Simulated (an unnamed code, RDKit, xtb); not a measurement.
# CH3BrClSi: a search for the lowest isomer, part 2 of 2

Only the formula CH3BrClSi is given (odd number of electrons). Aim: find the structure of lowest free energy at 298.15 K, then its properties.

xtb, the unnamed code and PySCF; isolated molecules.

## (12) The ranking

Energies in kcal/mol from c108a; G adds the thermal terms to the CCSD(T)/def2-SVP + MP2/def2-TZVPP - MP2/def2-SVP energy. The columns left of the relaxed level are at the tight-binding geometries.

```csv
label,SMILES,spin,GFN2-xTB,HF/STO-3G,r2SCAN-D4/def2-SVP,PBE0-D3(BJ)/pcseg-1,HF/def2-SVP,MP2/def2-SVP,CCSD(T)/def2-SVP + MP2/def2-TZVPP - MP2/def2-SVP,G,share at equilibrium,T1
c108a,C[Si](Cl)Br,doublet,0.0,0.0,0.0,0.0,0.0,0.0,0.0,0.0,100.0 %,0.010
c140a,[CH2][Si@H](Cl)Br,doublet,16.3,13.2,14.9,15.8,5.9,15.2,13.0,9.8,< 0.1 %,0.009
```

Lowest found: c108a, `C[Si](Cl)Br`, a doublet of point group C1. Bond lengths: C1–Si4 1.870 Å, Br2–Si4 2.242 Å, Cl3–Si4 2.075 Å, C1–H5 1.098 Å, C1–H6 1.096 Å, C1–H7 1.096 Å. Angles: C1–Si4–Br2 109.1°, C1–Si4–Cl3 108.5°, Br2–Si4–Cl3 109.3°, Si4–C1–H5 109.7°, Si4–C1–H6 109.9°, Si4–C1–H7 110.0°, H5–C1–H6 108.9°, H5–C1–H7 109.0°, H6–C1–H7 109.2°.

```xyz
7

C     0.0126    1.1601   -0.7392
Br    1.0817   -1.7264   -2.0811
Cl   -1.6067   -1.4493    0.1783
Si    0.2440   -0.6443   -0.3051
H    -0.6773    1.2514   -1.5881
H    -0.4047    1.7006    0.1185
H     0.9754    1.6063   -1.0126
```

## (13) Density, orbitals and dipole (PBE0/def2-TZVPD)

Contents of input.yaml:

```yaml
crystal:
  periodic: [false, false, false]
  atoms:
    - symbol: C
      position_ang: [0.012615, 1.160137, -0.739213]
    - symbol: Br
      position_ang: [1.081659, -1.726371, -2.081078]
    - symbol: Cl
      position_ang: [-1.606661, -1.449265, 0.178301]
    - symbol: Si
      position_ang: [0.243960, -0.644324, -0.305120]
    - symbol: H
      position_ang: [-0.677330, 1.251444, -1.588130]
    - symbol: H
      position_ang: [-0.404734, 1.700560, 0.118453]
    - symbol: H
      position_ang: [0.975446, 1.606332, -1.012585]
basis:
  gaussian: {orbitals: def2-TZVPD}
magnetization: {spin_polarized: true, initial_magnetization: 1}
hamiltonian: {xc: {name: PBE0}}
output: {forces: true, orbitals: {seedname: orbitals}}
```

Launch:

```console
dft run input.yaml --threads 2 --pin off --max-ram 4350MiB --events-out events.jsonl --progress --plain --runs-dir runs
```

Log, cut to the lines that bear on the results:

```text
Warning: RAYON_NUM_THREADS=2 ignored (pool sized by the plan → 2); use --threads N
Functional definition: PBE0
  name "PBE0"
[...]
1403 factors; their error is unknown
[...]
mean field -91518.73369381 eV, -3363.2514296219 hartree, gradient 8.0e-5 eV, S^2 0.752385; 0 other end points of the search recorded, 0 dependent functions left out
[...]
reference -91518.73374184 eV, -3363.2514313868 hartree; 38, 37 occupied and 172, 173 virtual orbitals, 1403 factors
Total energy: -91518.73374184 eV, -3363.2514313868 hartree
Atom 0 at     0.012615     1.160137    -0.739213 Å, force     0.012866     0.090903     0.004281 eV/Å
Atom 1 at     1.081659    -1.726371    -2.081078 Å, force    -0.076760     0.085866     0.178040 eV/Å
Atom 2 at    -1.606661    -1.449265     0.178301 Å, force     0.244527     0.083074    -0.055583 eV/Å
Atom 3 at     0.243960    -0.644324    -0.305120 Å, force    -0.205946    -0.081347    -0.170995 eV/Å
Atom 4 at    -0.677330     1.251444    -1.588130 Å, force     0.091743    -0.039119     0.114786 eV/Å
Atom 5 at    -0.404734     1.700560     0.118453 Å, force     0.057420    -0.078263    -0.108326 eV/Å
Atom 6 at     0.975446     1.606332    -1.012585 Å, force    -0.123851    -0.061114     0.037796 eV/Å
Dipole moment:     0.075136     0.423789     0.063009 e Å
```

Run time: 11 s. Hardware: 2 threads of Arm Neoverse V2, shared host; peak memory 0.87 GiB.

## (14) Frequencies after a tight-binding relaxation (GFN2-xTB)

Contents of start.xyz:

```xyz
7
c108a
C      0.012615     1.160137    -0.739213
Br     1.081659    -1.726371    -2.081078
Cl    -1.606661    -1.449265     0.178301
Si     0.243960    -0.644324    -0.305120
H     -0.677330     1.251444    -1.588130
H     -0.404734     1.700560     0.118453
H      0.975446     1.606332    -1.012585
```

Launch:

```console
xtb start.xyz --gfn 2 --ohess tight --uhf 1
```

Log, cut to the lines that bear on the results:

```text
* xtb version 6.7.1
[...]
          :  # basis functions                  37          :
[...]
          :  # electrons                        25          :
[...]
          :  Hamiltonian                  GFN2-xTB          :
[...]
          :  net charge                          0          :
          :  unpaired electrons                  1          :
[...]
   *** convergence criteria satisfied after 16 iterations ***
[...]
   *** GEOMETRY OPTIMIZATION CONVERGED AFTER 7 ITERATIONS ***
[...]
   *** convergence criteria satisfied after 3 iterations ***
[...]
         ::                     SUMMARY                     ::
         :::::::::::::::::::::::::::::::::::::::::::::::::::::
         :: total energy             -14.061010455837 Eh    ::
         :: gradient norm              0.000219344811 Eh/a0 ::
         :: HOMO-LUMO gap              3.756553678293 eV    ::
         ::.................................................::
         :: SCC energy               -14.136614622403 Eh    ::
         :: -> isotropic ES            0.021319771005 Eh    ::
         :: -> anisotropic ES         -0.005705786957 Eh    ::
         :: -> anisotropic XC         -0.012325111070 Eh    ::
         :: -> dispersion             -0.005497422168 Eh    ::
         :: repulsion energy           0.075604166565 Eh    ::
         :: add. restraining           0.000000000000 Eh    ::
         :: total charge               0.000000000000 e     ::
         :::::::::::::::::::::::::::::::::::::::::::::::::::::
[...]
        13        1.0000           -0.3364436              -9.1551 (HOMO)
        14                         -0.1983928              -5.3985 (LUMO)
[...]
     #   Z          covCN         q      C6AA      α(0)
     1   6          3.649    -0.179    24.367     7.091
     2  35          0.834    -0.200   190.350    22.244
     3  17          0.811    -0.250   106.988    15.823
     4  14          2.504     0.482   176.399    29.096
     5   1          0.925     0.053     2.277     2.360
     6   1          0.925     0.042     2.420     2.433
     7   1          0.925     0.052     2.297     2.370
[...]
          | TOTAL ENERGY              -14.061010456086 Eh   |
          | TOTAL ENTHALPY            -14.014662198923 Eh   |
          | TOTAL FREE ENERGY         -14.054243214127 Eh   |
          | GRADIENT NORM               0.000217787489 Eh/α |
[...]
```

## (15) The cation at the same geometry (PBE0/def2-TZVPD)

Contents of input.yaml:

```yaml
crystal:
  periodic: [false, false, false]
  atoms:
    - {symbol: C, position_ang: [0.012615, 1.160137, -0.739213]}
    - {symbol: Br, position_ang: [1.081659, -1.726371, -2.081078]}
    - {symbol: Cl, position_ang: [-1.606661, -1.449265, 0.178301]}
    - {symbol: Si, position_ang: [0.243960, -0.644324, -0.305120]}
    - {symbol: H, position_ang: [-0.677330, 1.251444, -1.588130]}
    - {symbol: H, position_ang: [-0.404734, 1.700560, 0.118453]}
    - {symbol: H, position_ang: [0.975446, 1.606332, -1.012585]}
basis:
  gaussian:
    orbitals: def2-TZVPD
total_charge: 1
hamiltonian:
  xc: pbe0
```

Launch:

```console
dft run input.yaml --threads 2 --pin off --max-ram 4350MiB --events-out events.jsonl --progress --plain --runs-dir runs
```

Log:

```text
Warning: RAYON_NUM_THREADS=2 ignored (pool sized by the plan → 2); use --threads N
[... 2 set-up lines as earlier in the session ...]
  parameter a = 0.25
  parameter kappa = 0.804
  parameter beta = 0.06672455060314922
  exchange = (1 - a)*pbe_x(kappa = kappa, mu = beta*pi^2/3) + a*exact_x
  correlation = pbe_c(beta = beta)
1403 factors; their error is unknown
mean field evaluation 1: about -91501.0225 eV, gradient 6.2e1 eV
mean field evaluation 2: about -91491.7136 eV, gradient 7.6e1 eV
mean field evaluation 4: about -91509.8800 eV, gradient 4.6e0 eV
mean field evaluation 8: about -91509.9188 eV, gradient 1.4e-1 eV
mean field evaluation 16: about -91510.2579 eV, gradient 3.9e-4 eV
mean field -91510.25794723 eV, -3362.9399516801 hartree, gradient 2.1e-5 eV, S^2 0.000000; 0 other end points of the search recorded, 0 dependent functions left out
reference -91510.25798599 eV, -3362.9399531043 hartree; 37, 37 occupied and 173, 173 virtual orbitals, 1403 factors
Total energy: -91510.25798599 eV, -3362.9399531043 hartree
```

Run time: 4.8 s. Hardware: 2 threads of Arm Neoverse V2, shared host.

Difference from the parent: 8.48 eV. Only this spin of the product was run; a higher spin can lie lower.

## (16) The anion at the same geometry (PBE0/def2-TZVPD)

Edit input.yaml of step 15 so:

```diff
@@ -13,4 +13,6 @@
     orbitals: def2-TZVPD
-total_charge: 1
+scf:
+  lower_state_search: off
 hamiltonian:
   xc: pbe0
+total_charge: -1
```

Launch:

```console
dft run input.yaml --threads 2 --pin off --max-ram 4350MiB --events-out events.jsonl --progress --plain --runs-dir runs
```

Log, cut to the lines that bear on the results:

```text
Warning: RAYON_NUM_THREADS=2 ignored (pool sized by the plan → 2); use --threads N
[... 2 set-up lines as earlier in the session ...]
[...]
1403 factors; their error is unknown
[...]
mean field -91520.08465991 eV, -3363.3010767101 hartree, gradient 1.6e-6 eV, S^2 0.000000; 0 other end points of the search recorded, 0 dependent functions left out
reference -91520.08469798 eV, -3363.3010781093 hartree; 38, 38 occupied and 172, 172 virtual orbitals, 1403 factors
Total energy: -91520.08469798 eV, -3363.3010781093 hartree
Checks for a lower state left out: stability, starts, cluster_reference, orbital_swaps, neighbouring_geometries, increment
```

Wall time 2.9 s (2 threads of Arm Neoverse V2, shared host).

Parent less the species with the added electron: 1.35 eV.

## (17) The quartet at the same geometry (PBE0/def2-TZVPD)

Edit input.yaml of step 16 so:

```diff
@@ -13,6 +13,6 @@
     orbitals: def2-TZVPD
-scf:
-  lower_state_search: off
+magnetization:
+  spin_polarized: true
+  initial_magnetization: 3
 hamiltonian:
   xc: pbe0
-total_charge: -1
```

Launch:

```console
dft run input.yaml --threads 2 --pin off --max-ram 4350MiB --events-out events.jsonl --progress --plain --runs-dir runs
```

Log, cut to the lines that bear on the results:

```text
Warning: RAYON_NUM_THREADS=2 ignored (pool sized by the plan → 2); use --threads N
[... 7 set-up lines as earlier in the session ...]
1403 factors; their error is unknown
mean field evaluation 1: about -91503.7965 eV, gradient 3.9e1 eV
mean field evaluation 2: about -91484.8544 eV, gradient 6.2e1 eV
mean field evaluation 4: about -91511.6012 eV, gradient 5.6e0 eV
mean field evaluation 8: about -91511.7717 eV, gradient 1.9e-1 eV
mean field evaluation 16: about -91512.1159 eV, gradient 1.2e-2 eV
mean field evaluation 32: about -91512.1159 eV, gradient 2.1e-4 eV
mean field evaluation 64: about -91512.0318 eV, gradient 1.1e0 eV
mean field -91512.11593454 eV, -3363.0082314543 hartree, gradient 6.0e-6 eV, S^2 3.757220; 6 other end points of the search recorded, 0 dependent functions left out
reference -91512.11598288 eV, -3363.0082332308 hartree; 39, 36 occupied and 171, 174 virtual orbitals, 1403 factors
Total energy: -91512.11598288 eV, -3363.0082332308 hartree
```

Run time: 39 s. Hardware: 2 threads of Arm Neoverse V2, shared host; peak memory 1.3 GiB.

It lies 6.62 eV above the doublet.

## (18) What came out

This closing draws on all 2 parts.

| quantity | value |
| --- | --- |
| lowest structure found | C[Si](Cl)Br, doublet, C1 |
| next finalist | [CH2][Si@H](Cl)Br, doublet, 9.8 kcal/mol higher in G |
| share at equilibrium, among the finalists | 100.0 % |
| funnel | 35 starts, 26 minima at GFN2-xTB, 5 screening runs, 3 relaxed, 2 ranked |
| harmonic wavenumbers, lowest and highest (PBE0-D3(BJ)/pcseg-1) | 139 and 3187 cm⁻¹ |
| rotational constants, same geometry | 0.137, 0.04864, 0.03777 cm⁻¹ |
| dipole moment (PBE0/def2-TZVPD) | 2.09 D |
| HOMO energy (highest over α and β) (PBE0/def2-TZVPD) | -6.50 eV |
| LUMO energy (lowest over α and β) (PBE0/def2-TZVPD) | -2.96 eV |
| vertical ionisation energy (to the singlet cation) | 8.48 eV |
| vertical electron affinity | 1.35 eV |
| vertical quartet less doublet | +6.62 eV |

**Reading.** The lowest structure found is `C[Si](Cl)Br`. Among the finalists first place is clear (9.8 kcal/mol); structures outside the list aren't covered. GFN2-xTB, HF/STO-3G, r2SCAN-D4/def2-SVP, PBE0-D3(BJ)/pcseg-1, HF/def2-SVP and MP2/def2-SVP already put its bonding pattern lowest among the structures in one piece. Lowest found is not proven lowest: the search is finite, and each finalist counts with one conformer. Patterns outside the rules of the enumeration were met only by chance.
